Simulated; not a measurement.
# Zr: a trial structure relaxed, part 3 of 4

Aim: relax Zr from this start, trigonal selenium type (P3_121, No. 152), and see where it ends.

DFT r2SCAN, scalar-relativistic, plane waves, PAW. The steps go on from the part before.

### 4 Rough relaxation on the coarse mesh

input.yaml reads:

```yaml
crystal:
  lattice:
    - [-1.7941545474, 1.7941545474, 1.7941545474]
    - [1.7941545474, -1.7941545474, 1.7941545474]
    - [1.7941545474, 1.7941545474, -1.7941545474]
  atoms:
    - { symbol: Zr, position: [0.0, 0.0, 0.0] }
basis:
  ecutwfc: 500
kpoints:
  mp_grid: { grid: [6, 6, 6] }
hamiltonian:
  xc: r2scan
scf:
  occupations: { method: gaussian, width: 0.1 }
  lower_state_search: "off"
output:
  forces: true
  stress: true
  eigenvalues: true
relax:
  adjacent_minimum: "off"
  f_tol: 0.04
  max_steps: 70
  cell: { stress_tol: 0.4 }
```

What it wrote:

```text
Warning: RAYON_NUM_THREADS=1 ignored (pool sized by the plan → 1); use --threads N
Engine: dft, x86_64-unknown-linux-gnu
Pseudopotentials: kind: paw
Pseudopotential: Zr, paw, valence charge 12, recommended cutoff 500 eV (meta_gga), Zr.paw
Functional definition: r2SCAN
  parameter k0 = 0.174
  parameter k1 = 0.065
  parameter a1 = 4.9479
  exchange = r2scan_x(k0 = k0, k1 = k1, a1 = a1)
  correlation = r2scan_c
Crystal: 1 atoms, lattice volume = 23.101 Å³
Basis set: ecut = 500 eV, 603 PW (Γ), exchange–correlation on 96×96×96 points (64 copies of the dense FFT grid, shifted against one another)
Bands: 10, of which v1, the nominal top of the filled ones, is band 6 counted from 1 (5 counted from 0)
Symmetry: 48 space group operations
Space group: Im-3m (ITA 229), of the structure as read, at distance tolerance 2.8e-5 Å
k-points: 16 of 216
Non-local potential: Zr, projectors of the file, l = 0: 3, l = 1: 2, l = 2: 2, l = 3: 2
PAW form: soft (Blöchl's): semilocal exchange-correlation on the pseudo side does not see the compensation charge
PAW frozen core: Zr, regenerated for the run's functional (the file was generated under x = pbe(κ = 0.804, μ = 0.2195149727645171), c = pbe(β = 0.06672455060314922))
PAW one-centre angular grid: Zr, 590 points (default); XC on 160 Gauss nodes
Initial density: superposition of atomic densities (neutral atoms: chi_scale 0, normalization atom), corrected by the library's trained network
Initial wavefunctions: pseudopotential atomic-orbital guess
Functional: x = r2scan, c = r2scan; τ floored in thin density (d = 2e-4 eV/Å³)
SCF iter   1: F=-4194.899162 eV  HF=-4194.874706 eV  |F-HF|=2.45e-2  |Δ(HF+E_count)|=         —  Δρ=6.93e-3  dr2=6.62e-3  dr2_τ=3.44e-3  ethr=1.77e-3  ⟨swp⟩=4.9  Hψ=909  notcnv=0
preconditioner: auto → none  [insulator: Δε(μ)=0.149 eV  Ē_g=5.299 eV  σ=0.100 eV  W_gap=0.66  n_scr=0 (ndim 8)  ℏωp=15.5 eV  f_vac=0.000  D(μ)=1.27/eV (n_scr^D=12)  ε∞_Penn≈9.5]
SCF iter   2: F=-4194.902949 eV  HF=-4194.902039 eV  |F-HF|=9.10e-4  |Δ(HF+E_count)|=   2.73e-2  Δρ=3.41e-3  dr2=1.12e-3  dr2_τ=2.73e-4  ethr=5.51e-5  ⟨swp⟩=2.1  Hψ=431  notcnv=0  defer=3
SCF iter   3: F=-4194.903101 eV  HF=-4194.903026 eV  |F-HF|=7.51e-5  |Δ(HF+E_count)|=   9.87e-4  Δρ=8.71e-4  dr2=7.41e-5  dr2_τ=1.15e-5  ethr=9.32e-6  ⟨swp⟩=2.1  Hψ=225  notcnv=0  defer=3
SCF iter   4: F=-4194.903112 eV  HF=-4194.903111 eV  |F-HF|=1.08e-6  |Δ(HF+E_count)|=   8.51e-5  Δρ=9.35e-5  dr2=1.37e-6  dr2_τ=3.84e-8  ethr=6.17e-7  ⟨swp⟩=2.4  Hψ=227  notcnv=0  defer=3
iter 5 did not close the SCF: its close was put off for the readings that it lacked (scf_convergence_deferred on its scf_iter line)
SCF iter   5: F=-4194.903113 eV  HF=-4194.903112 eV  |F-HF|=5.52e-8  |Δ(HF+E_count)|=   1.27e-6  Δρ=2.25e-5  dr2=5.82e-8  dr2_τ=4.95e-9  ethr=1.14e-8  ⟨swp⟩=2.4  Hψ=233  notcnv=0  defer=3
SCF iter   6: F=-4194.903113 eV  HF=-4194.903113 eV  |F-HF|=2.49e-10  |Δ(HF+E_count)|=   6.81e-8  Δρ=1.42e-6  dr2=1.11e-10  dr2_τ=5.71e-11  ethr=4.85e-10  ⟨swp⟩=3.5  Hψ=614  notcnv=0
SCF 1 converged in 6 iterations: F = -4194.903113 eV  dr2 = 1.11e-10
relax step   1: F+E_penalty+E_count = -4194.90311256 eV  Δ(F+E_penalty+E_count) = +0.000e0 eV  max|allowed force component| = 0.000e0 eV/Å  Δτ_max = 0.0000 Å  P = -1.671 GPa  Ω = 23.101 Å³  (6 SCF iters, dr2 threshold 1.00e-7 eV, accepted)
Crystal: 1 atoms, lattice volume = 22.313 Å³
Basis set: ecut = 500 eV, 555 PW (Γ), exchange–correlation on 96×96×96 points (64 copies of the dense FFT grid, shifted against one another)
Initial density: handed on by an earlier stage of this run
Initial wavefunctions: those handed on with the density
iter 1 solved again at ethr=1.78e-6 eV; its pass at ethr=3.10e-3 eV (dr2=2.13e-4 eV) is discarded
SCF iter   1: F=-4194.903437 eV  HF=-4194.882096 eV  |F-HF|=2.13e-2  |Δ(HF+E_count)|=         —  Δρ=1.37e-3  dr2=2.02e-4  dr2_τ=9.75e-3  ethr=1.78e-6  ⟨swp⟩=1.4  Hψ=1188  notcnv=0
preconditioner: auto → none  [insulator: Δε(μ)=0.254 eV  Ē_g=5.448 eV  σ=0.100 eV  W_gap=0.89  n_scr=0 (ndim 8)  ℏωp=15.7 eV  f_vac=0.000  D(μ)=0.88/eV (n_scr^D=12)  ε∞_Penn≈9.3]
SCF iter   2: F=-4194.904624 eV  HF=-4194.904576 eV  |F-HF|=4.75e-5  |Δ(HF+E_count)|=   2.25e-2  Δρ=4.21e-4  dr2=1.84e-5  dr2_τ=1.19e-5  ethr=1.68e-6  ⟨swp⟩=2.0  Hψ=320  notcnv=0
SCF iter   3: F=-4194.904628 eV  HF=-4194.904616 eV  |F-HF|=1.11e-5  |Δ(HF+E_count)|=   4.02e-5  Δρ=2.55e-4  dr2=6.75e-6  dr2_τ=6.27e-7  ethr=1.53e-7  ⟨swp⟩=2.9  Hψ=262  notcnv=0
SCF iter   4: F=-4194.904629 eV  HF=-4194.904629 eV  |F-HF|=1.81e-8  |Δ(HF+E_count)|=   1.24e-5  Δρ=1.64e-5  dr2=5.36e-8  dr2_τ=1.20e-8  ethr=8.33e-10  ⟨swp⟩=4.6  Hψ=894  notcnv=0
SCF 2 converged in 4 iterations: F = -4194.904629 eV  dr2 = 5.36e-8
relax step   2: F+E_penalty+E_count = -4194.90462888 eV  Δ(F+E_penalty+E_count) = -1.516e-3 eV  max|allowed force component| = 0.000e0 eV/Å  Δτ_max = 0.0000 Å  P = +1.346 GPa  Ω = 22.313 Å³  energy of the carried Pulay correction = +4.687e-4 eV  (4 SCF iters, dr2 threshold 1.00e-7 eV, accepted)
Crystal: 1 atoms, lattice volume = 22.658 Å³
iter 1 solved again at ethr=6.25e-7 eV; its pass at ethr=3.10e-3 eV (dr2=7.50e-5 eV) is discarded
SCF iter   1: F=-4194.905583 eV  HF=-4194.901302 eV  |F-HF|=4.28e-3  |Δ(HF+E_count)|=         —  Δρ=6.31e-4  dr2=4.38e-5  dr2_τ=1.94e-3  ethr=6.25e-7  ⟨swp⟩=2.0  Hψ=1152  notcnv=0
preconditioner: auto → none  [insulator: Δε(μ)=0.180 eV  Ē_g=5.350 eV  σ=0.100 eV  W_gap=0.73  n_scr=0 (ndim 8)  ℏωp=15.6 eV  f_vac=0.000  D(μ)=0.98/eV (n_scr^D=12)  ε∞_Penn≈9.5]
SCF iter   2: F=-4194.905796 eV  HF=-4194.905789 eV  |F-HF|=7.04e-6  |Δ(HF+E_count)|=   4.49e-3  Δρ=1.71e-4  dr2=3.24e-6  dr2_τ=2.48e-6  ethr=3.65e-7  ⟨swp⟩=2.0  Hψ=257  notcnv=0
SCF iter   3: F=-4194.905797 eV  HF=-4194.905795 eV  |F-HF|=2.03e-6  |Δ(HF+E_count)|=   5.58e-6  Δρ=1.06e-4  dr2=1.14e-6  dr2_τ=1.15e-7  ethr=2.70e-8  ⟨swp⟩=2.6  Hψ=252  notcnv=0
SCF iter   4: F=-4194.905797 eV  HF=-4194.905797 eV  |F-HF|=1.47e-8  |Δ(HF+E_count)|=   2.24e-6  Δρ=4.77e-6  dr2=1.71e-9  dr2_τ=2.73e-9  ethr=8.33e-10  ⟨swp⟩=3.3  Hψ=728  notcnv=0
SCF 3 converged in 4 iterations: F = -4194.905797 eV  dr2 = 1.71e-9
relax step   3: F+E_penalty+E_count = -4194.90579696 eV  Δ(F+E_penalty+E_count) = -1.168e-3 eV  max|allowed force component| = 0.000e0 eV/Å  Δτ_max = 0.0000 Å  P = -0.048 GPa  Ω = 22.658 Å³  energy of the carried Pulay correction = +2.616e-4 eV  (4 SCF iters, dr2 threshold 1.00e-7 eV, accepted)
Initial wavefunctions: pseudopotential atomic-orbital guess (no wavefunctions were taken with the density)
iter 1 solved again at ethr=1.86e-8 eV; its pass at ethr=3.10e-3 eV (dr2=2.23e-6 eV) is discarded
SCF iter   1: F=-4194.905536 eV  HF=-4194.905536 eV  |F-HF|=2.49e-7  |Δ(HF+E_count)|=         —  Δρ=6.15e-5  dr2=8.85e-8  dr2_τ=9.60e-7  ethr=1.86e-8  ⟨swp⟩=3.0  Hψ=1422  notcnv=0
preconditioner: auto → none  [insulator: Δε(μ)=0.189 eV  Ē_g=5.356 eV  σ=0.100 eV  W_gap=0.75  n_scr=0 (ndim 8)  ℏωp=15.6 eV  f_vac=0.000  D(μ)=0.97/eV (n_scr^D=12)  ε∞_Penn≈9.5]
SCF iter   2: F=-4194.905536 eV  HF=-4194.905536 eV  |F-HF|=4.49e-8  |Δ(HF+E_count)|=   2.14e-7  Δρ=3.09e-5  dr2=2.18e-8  dr2_τ=3.93e-8  ethr=7.38e-10  ⟨swp⟩=2.4  Hψ=255  notcnv=0
SCF iter   3: F=-4194.905536 eV  HF=-4194.905536 eV  |F-HF|=2.95e-10  |Δ(HF+E_count)|=   4.67e-8  Δρ=1.46e-6  dr2=2.14e-10  dr2_τ=1.33e-10  ethr=5.33e-12  ⟨swp⟩=4.1  Hψ=688  notcnv=0
SCF 4 converged in 3 iterations: F = -4194.905536 eV  dr2 = 2.14e-10
relax step   4: F+E_penalty+E_count = -4194.90553587 eV  Δ(F+E_penalty+E_count) = +2.611e-4 eV  max|allowed force component| = 0.000e0 eV/Å  Δτ_max = 0.0000 Å  P = -0.053 GPa  Ω = 22.658 Å³  stress off target by 5.26e-2 GPa  SCF on the basis re-selected at this cell (its energy is not comparable with the rows above)  (3 SCF iters)
basis re-selected at this cell: Δ(F+E_penalty+E_count) = +2.611e-4 eV, ΔP = -0.005 GPa vs the last step (what re-selecting the basis moved, of the pressure what is left beyond the Pulay correction that the steps carried, after the strain that the cell walked since its last selection, with what the two solves' SCF thresholds leave and, on support functions, any second-order correction that the steps lacked; it is no measure of the basis error at this ecutwfc). This SCF's stress stands 5.26e-2 GPa from its target on what of the cell is left free (relax.cell.stress_tol is 4.00e-1 GPa) and its largest allowed force component is 0.00e0 eV/Å (relax.f_tol is 4.00e-2 eV/Å): within both
SCF converged after 3 iterations
Free energy (F): -4194.905536 eV
Harris-Foulkes:  -4194.905536 eV  (|F-HF|=2.95e-10)
Internal energy: -4194.900667 eV  (E = F + TS)
E sigma→0 (E₀):  -4194.903101 eV
Entropy (-TS):   -0.004869 eV (-4.869 meV/atom)
Fermi energy:    14.257618 eV
--- Per-component energies (eV) ---
  E_band       = -100.129117
  E_kinetic    = 332.573103
  E_local      = -612.267308  (includes V_loc(G=0)·N_el)
  E_nonlocal   = 80.530114
  E_hartree    = 189.251724
  E_xc         = -155.296670
  E_vxc        = -210.679693  (∫ρ·V_xc dr)
  E_paw        = -2971.222315  (= ΣΔE_a)
  E_vpaw       = -81.311986  (= ΣTr[D̂ρ^β])
  E_aug_tail   = 0.000010  (compensation charges beyond the density's cutoff)
  E_vtau       = 12.522880  (kinetic-family band-sum trace: ∫τ·v_τ [+ j·A + Jᵃ·Aᵃ] dr)
  E_ewald      = -1058.304584
  E_core_change = -0.164742  (= ΣΔE_core)
  E_smearing   = -0.004869  (= −TS)
  E_closure    = 0.000000  (closes the sum)
  Σ components = -4194.905536   (vs F -4194.905536, Δ=0.00e0)
--- Forces (eV/Å), atoms counted from 1 ---
  atom   1  Zr    -0.00000000     0.00000000    -0.00000000
  max |Σ_I F_I| component: 1.95e-32 eV/Å
--- Stress (GPa, compression-positive) ---
       -0.052557      -0.000000       0.000000
       -0.000000      -0.052557      -0.000000
       -0.000000      -0.000000      -0.052557
  P = ⅓ Tr σ = -0.0526 GPa (-0.526 kbar)
--- Band table (eV; the first three rows and the last of 16) ---
  k-point 0: bands = ["-35.9484", "-12.7106", "-12.7106", "-12.7106", "8.4538", "15.5276", "15.5276", "15.5276", "18.0885", "18.0885"]
  k-point 1: bands = ["-35.9033", "-13.0029", "-12.7979", "-12.7134", "9.4063", "14.9183", "15.1306", "16.4800", "17.5341", "18.1088"]
  k-point 2: bands = ["-35.8119", "-13.5535", "-12.9681", "-12.7192", "11.0214", "13.9508", "14.6704", "17.9453", "18.4439", "18.9838"]
  k-point 15: bands = ["-35.6392", "-13.4541", "-13.4541", "-13.4541", "11.3368", "11.3368", "20.2767", "20.2767", "20.2767", "22.2221"]
--- Relaxed structure (3 steps of the walk, 3 accepted, 1 SCFs on fresh bases) ---
  F+E_penalty+E_count = -4194.90553587 eV   max|allowed force component| = 0.000e0 eV/Å   (the final SCF, on the basis selected at the relaxed cell)
  cell:  # Å, volume = 22.6579 Å³
    - [-1.7825985097477421, 1.7825985097477421, 1.7825985097477421]
    - [1.7825985097477421, -1.7825985097477421, 1.7825985097477421]
    - [1.7825985097477421, 1.7825985097477421, -1.7825985097477421]
  atoms:
    - { symbol: Zr, position: [0.0, 0.0, 0.0] }
```

It took 4 s on 1 thread of an x86-64 CPU, shared host; peak memory 0.4 GiB.

Step by step:

| step | energy from step 1 (eV/cell) | largest force component (eV/Å) | pressure (GPa) | volume (Å³) |
| --- | --- | --- | --- | --- |
| 1 | 0.0000 | 0.0000 | -1.67 | 23.10 |
| 2 | -0.0015 | 0.0000 | 1.35 | 22.31 |
| 3 | -0.0027 | 0.0000 | -0.05 | 22.66 |
| 4 | -0.0024 | 0.0000 | -0.05 | 22.66 |

Step 1 is the start. Step 4 repeats the geometry before it on a plane-wave basis chosen anew for that cell, so its energy need not be comparable with the rows above.

Lengths and angles in the start's conventional setting:

|  | before | after | change |
| --- | --- | --- | --- |
| a (Å) | 3.588 | 3.565 | -0.6 % |
| b (Å) | 3.588 | 3.565 | -0.6 % |
| c (Å) | 3.588 | 3.565 | -0.6 % |
| volume (Å³/atom) | 23.10 | 22.66 | -1.9 % |
| shortest distance (Å) | 3.108 | 3.088 | -0.6 % |
| space group (0.01 Å) | Im-3m | Im-3m | same |

Forces and stress were held to the start's 48 operations: a distortion of lower symmetry was not tested.

[end of part 3 of 4]
